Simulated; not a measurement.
Born–Oppenheimer molecular dynamics of a periodic cell of 19 atoms, Cu11Se8 (host Cu3Se2, host structure P-42_1m, one Cu atom removed). It goes on from the last frame of an earlier run, with new velocities.

These are results of DFT r2SCAN, scalar-relativistic, plane waves, PAW, not measurements. Settings: accuracy low, cutoff 500 eV, k mesh 2x2x1, fermi-dirac smearing 0.05 eV, no spin polarisation.

| Quantity | Value |
| --- | --- |
| ensemble | NVE (velocity Verlet) |
| time step | 3 fs |
| steps asked | 160 |
| starting velocities drawn for | 2400 K |
| seed | 170655 |

Frames 3 fs apart, positions in Å.

Velocities at 150.0 fs (Å/ps):

```
Cu 0.14 0.90 8.04
Cu 0.27 0.23 0.20
Cu 8.42 0.98 1.34
Cu 3.64 3.79 -3.53
Cu -5.78 2.90 1.97
Se -1.33 -2.43 2.19
Se 5.45 3.03 0.48
Se 1.28 3.38 -5.11
Se -9.08 -4.76 3.38
Cu -3.55 -4.68 -2.93
Cu 8.40 -6.59 -8.31
Cu -0.82 -1.41 2.81
Cu 3.95 5.32 7.27
Cu 4.37 5.70 -3.71
Cu -5.78 -2.05 -1.97
Se -0.68 -6.30 7.05
Se -8.84 1.42 -3.73
Se 0.60 4.54 -0.21
Se 1.93 -2.95 -4.99
```

```xyz
19
Lattice="6.6600 0.0000 0.0000 0.0000 6.6600 0.0000 0.0000 0.0000 8.2040" Properties=species:S:1:pos:R:3 time_fs=150.0 energy_less_start_eV=1.556 T=1733
Cu -0.854 0.284 -0.777
Cu 1.064 2.772 0.663
Cu 3.469 6.076 2.195
Cu 5.901 5.045 1.943
Cu 0.670 1.622 3.172
Se 1.694 4.355 2.530
Se 4.114 5.345 0.104
Se 5.216 2.724 3.652
Se 1.632 0.591 0.539
Cu 0.798 -0.932 4.546
Cu 4.721 2.841 5.819
Cu 2.835 7.693 6.970
Cu 5.592 5.007 6.313
Cu 5.570 0.755 4.721
Cu 0.446 2.239 6.821
Se 0.942 4.534 7.156
Se 4.935 5.452 4.279
Se 4.909 2.221 7.949
Se 2.216 0.548 4.682
19
Lattice="6.6600 0.0000 0.0000 0.0000 6.6600 0.0000 0.0000 0.0000 8.2040" Properties=species:S:1:pos:R:3 time_fs=153.0 energy_less_start_eV=1.310 T=1838
Cu -0.854 0.287 -0.753
Cu 1.065 2.774 0.665
Cu 3.494 6.079 2.199
Cu 5.912 5.056 1.933
Cu 0.653 1.631 3.178
Se 1.690 4.348 2.537
Se 4.131 5.354 0.105
Se 5.220 2.734 3.636
Se 1.604 0.576 0.550
Cu 0.786 -0.948 4.537
Cu 4.746 2.821 5.794
Cu 2.833 7.689 6.978
Cu 5.604 5.023 6.335
Cu 5.584 0.774 4.710
Cu 0.428 2.232 6.814
Se 0.940 4.515 7.177
Se 4.908 5.456 4.267
Se 4.910 2.235 7.948
Se 2.223 0.541 4.667
19
Lattice="6.6600 0.0000 0.0000 0.0000 6.6600 0.0000 0.0000 0.0000 8.2040" Properties=species:S:1:pos:R:3 time_fs=156.0 energy_less_start_eV=1.082 T=1935
Cu -0.852 0.288 -0.727
Cu 1.067 2.777 0.669
Cu 3.519 6.082 2.204
Cu 5.923 5.067 1.922
Cu 0.636 1.641 3.184
Se 1.684 4.340 2.544
Se 4.149 5.363 0.107
Se 5.224 2.744 3.618
Se 1.575 0.562 0.563
Cu 0.771 -0.967 4.527
Cu 4.771 2.800 5.770
Cu 2.832 7.686 6.984
Cu 5.615 5.037 6.357
Cu 5.599 0.794 4.701
Cu 0.410 2.225 6.805
Se 0.940 4.496 7.198
Se 4.880 5.458 4.253
Se 4.909 2.250 7.948
Se 2.232 0.536 4.652
19
Lattice="6.6600 0.0000 0.0000 0.0000 6.6600 0.0000 0.0000 0.0000 8.2040" Properties=species:S:1:pos:R:3 time_fs=159.0 energy_less_start_eV=0.894 T=2016
Cu -0.850 0.289 -0.700
Cu 1.069 2.782 0.676
Cu 3.543 6.083 2.209
Cu 5.935 5.079 1.911
Cu 0.621 1.651 3.189
Se 1.677 4.332 2.551
Se 4.169 5.371 0.109
Se 5.229 2.753 3.598
Se 1.544 0.547 0.576
Cu 0.754 -0.988 4.517
Cu 4.796 2.779 5.746
Cu 2.832 7.684 6.989
Cu 5.626 5.050 6.378
Cu 5.615 0.814 4.693
Cu 0.393 2.218 6.795
Se 0.941 4.476 7.218
Se 4.851 5.460 4.238
Se 4.906 2.265 7.948
Se 2.243 0.533 4.638
19
Lattice="6.6600 0.0000 0.0000 0.0000 6.6600 0.0000 0.0000 0.0000 8.2040" Properties=species:S:1:pos:R:3 time_fs=162.0 energy_less_start_eV=0.759 T=2074
Cu -0.848 0.290 -0.672
Cu 1.072 2.789 0.685
Cu 3.566 6.085 2.215
Cu 5.947 5.090 1.901
Cu 0.607 1.663 3.195
Se 1.670 4.323 2.559
Se 4.188 5.379 0.112
Se 5.233 2.761 3.576
Se 1.512 0.533 0.591
Cu 0.735 -1.012 4.507
Cu 4.820 2.758 5.724
Cu 2.833 7.682 6.993
Cu 5.636 5.062 6.397
Cu 5.632 0.835 4.686
Cu 0.375 2.210 6.783
Se 0.944 4.457 7.237
Se 4.822 5.462 4.223
Se 4.902 2.282 7.947
Se 2.255 0.532 4.625
19
Lattice="6.6600 0.0000 0.0000 0.0000 6.6600 0.0000 0.0000 0.0000 8.2040" Properties=species:S:1:pos:R:3 time_fs=165.0 energy_less_start_eV=0.682 T=2107
Cu -0.844 0.291 -0.643
Cu 1.076 2.796 0.697
Cu 3.589 6.086 2.222
Cu 5.960 5.101 1.890
Cu 0.594 1.675 3.200
Se 1.661 4.315 2.567
Se 4.209 5.387 0.114
Se 5.237 2.770 3.552
Se 1.480 0.519 0.606
Cu 0.714 -1.036 4.496
Cu 4.844 2.737 5.703
Cu 2.834 7.681 6.997
Cu 5.645 5.073 6.414
Cu 5.650 0.855 4.680
Cu 0.357 2.201 6.769
Se 0.948 4.437 7.256
Se 4.794 5.463 4.207
Se 4.896 2.299 7.947
Se 2.268 0.533 4.612
19
Lattice="6.6600 0.0000 0.0000 0.0000 6.6600 0.0000 0.0000 0.0000 8.2040" Properties=species:S:1:pos:R:3 time_fs=168.0 energy_less_start_eV=0.663 T=2115
Cu -0.840 0.293 -0.613
Cu 1.079 2.804 0.710
Cu 3.611 6.087 2.229
Cu 5.973 5.112 1.880
Cu 0.583 1.688 3.205
Se 1.652 4.306 2.575
Se 4.229 5.394 0.117
Se 5.240 2.778 3.527
Se 1.446 0.506 0.621
Cu 0.692 -1.062 4.484
Cu 4.867 2.717 5.683
Cu 2.835 7.681 6.999
Cu 5.654 5.082 6.430
Cu 5.668 0.874 4.675
Cu 0.341 2.193 6.755
Se 0.953 4.418 7.274
Se 4.766 5.464 4.192
Se 4.888 2.317 7.946
Se 2.281 0.535 4.599
19
Lattice="6.6600 0.0000 0.0000 0.0000 6.6600 0.0000 0.0000 0.0000 8.2040" Properties=species:S:1:pos:R:3 time_fs=171.0 energy_less_start_eV=0.695 T=2101
Cu -0.835 0.294 -0.581
Cu 1.083 2.813 0.725
Cu 3.632 6.088 2.236
Cu 5.986 5.124 1.870
Cu 0.574 1.701 3.208
Se 1.643 4.297 2.583
Se 4.250 5.401 0.120
Se 5.243 2.786 3.499
Se 1.412 0.493 0.637
Cu 0.670 -1.088 4.472
Cu 4.889 2.698 5.666
Cu 2.837 7.681 7.002
Cu 5.662 5.090 6.443
Cu 5.688 0.890 4.671
Cu 0.324 2.184 6.741
Se 0.959 4.398 7.290
Se 4.738 5.465 4.177
Se 4.879 2.334 7.944
Se 2.295 0.537 4.588
19
Lattice="6.6600 0.0000 0.0000 0.0000 6.6600 0.0000 0.0000 0.0000 8.2040" Properties=species:S:1:pos:R:3 time_fs=174.0 energy_less_start_eV=0.768 T=2070
Cu -0.830 0.297 -0.548
Cu 1.088 2.821 0.741
Cu 3.652 6.088 2.243
Cu 6.000 5.135 1.861
Cu 0.567 1.715 3.212
Se 1.633 4.288 2.592
Se 4.271 5.407 0.123
Se 5.246 2.794 3.470
Se 1.377 0.481 0.653
Cu 0.646 -1.114 4.460
Cu 4.909 2.681 5.651
Cu 2.838 7.681 7.003
Cu 5.670 5.097 6.453
Cu 5.707 0.903 4.668
Cu 0.309 2.175 6.725
Se 0.967 4.379 7.305
Se 4.711 5.466 4.163
Se 4.867 2.353 7.942
Se 2.308 0.540 4.576
19
Lattice="6.6600 0.0000 0.0000 0.0000 6.6600 0.0000 0.0000 0.0000 8.2040" Properties=species:S:1:pos:R:3 time_fs=177.0 energy_less_start_eV=0.869 T=2027
Cu -0.823 0.300 -0.513
Cu 1.092 2.829 0.759
Cu 3.671 6.088 2.250
Cu 6.015 5.147 1.851
Cu 0.563 1.730 3.214
Se 1.622 4.279 2.600
Se 4.290 5.413 0.127
Se 5.248 2.802 3.440
Se 1.342 0.469 0.670
Cu 0.623 -1.140 4.448
Cu 4.928 2.665 5.637
Cu 2.840 7.682 7.005
Cu 5.677 5.102 6.462
Cu 5.727 0.913 4.665
Cu 0.295 2.165 6.710
Se 0.977 4.360 7.319
Se 4.686 5.467 4.149
Se 4.854 2.371 7.939
Se 2.321 0.543 4.565
19
Lattice="6.6600 0.0000 0.0000 0.0000 6.6600 0.0000 0.0000 0.0000 8.2040" Properties=species:S:1:pos:R:3 time_fs=180.0 energy_less_start_eV=0.986 T=1978
Cu -0.816 0.304 -0.478
Cu 1.097 2.837 0.779
Cu 3.689 6.087 2.257
Cu 6.030 5.159 1.843
Cu 0.561 1.745 3.215
Se 1.612 4.270 2.609
Se 4.310 5.419 0.131
Se 5.250 2.810 3.409
Se 1.307 0.459 0.686
Cu 0.599 -1.165 4.435
Cu 4.945 2.651 5.626
Cu 2.842 7.684 7.007
Cu 5.684 5.106 6.467
Cu 5.748 0.920 4.663
Cu 0.282 2.155 6.694
Se 0.987 4.342 7.331
Se 4.661 5.468 4.138
Se 4.839 2.390 7.935
Se 2.333 0.547 4.555
19
Lattice="6.6600 0.0000 0.0000 0.0000 6.6600 0.0000 0.0000 0.0000 8.2040" Properties=species:S:1:pos:R:3 time_fs=183.0 energy_less_start_eV=1.105 T=1927
Cu -0.808 0.309 -0.441
Cu 1.101 2.844 0.799
Cu 3.705 6.087 2.263
Cu 6.045 5.171 1.834
Cu 0.563 1.761 3.215
Se 1.601 4.261 2.618
Se 4.328 5.424 0.135
Se 5.250 2.818 3.377
Se 1.271 0.449 0.702
Cu 0.575 -1.190 4.423
Cu 4.960 2.639 5.616
Cu 2.844 7.686 7.008
Cu 5.690 5.109 6.471
Cu 5.769 0.922 4.662
Cu 0.270 2.146 6.679
Se 0.999 4.324 7.341
Se 4.638 5.469 4.128
Se 4.822 2.408 7.930
Se 2.344 0.550 4.546
```

Of the whole run (480 fs, mean temperature of the second half 2060 K): The conserved energy stayed within 0.39 meV per atom of its start (net change 0.15 meV per atom), so the integration is sound. A run of 0.48 ps of so small a system gives no equilibrium averages. Limits of this set-up: coarse k mesh, odd electron count without spin, low accuracy level.

Time of the run: 33 min on 4 threads of Arm Neoverse V1, with other jobs on the host, peak memory 2.3 GiB.
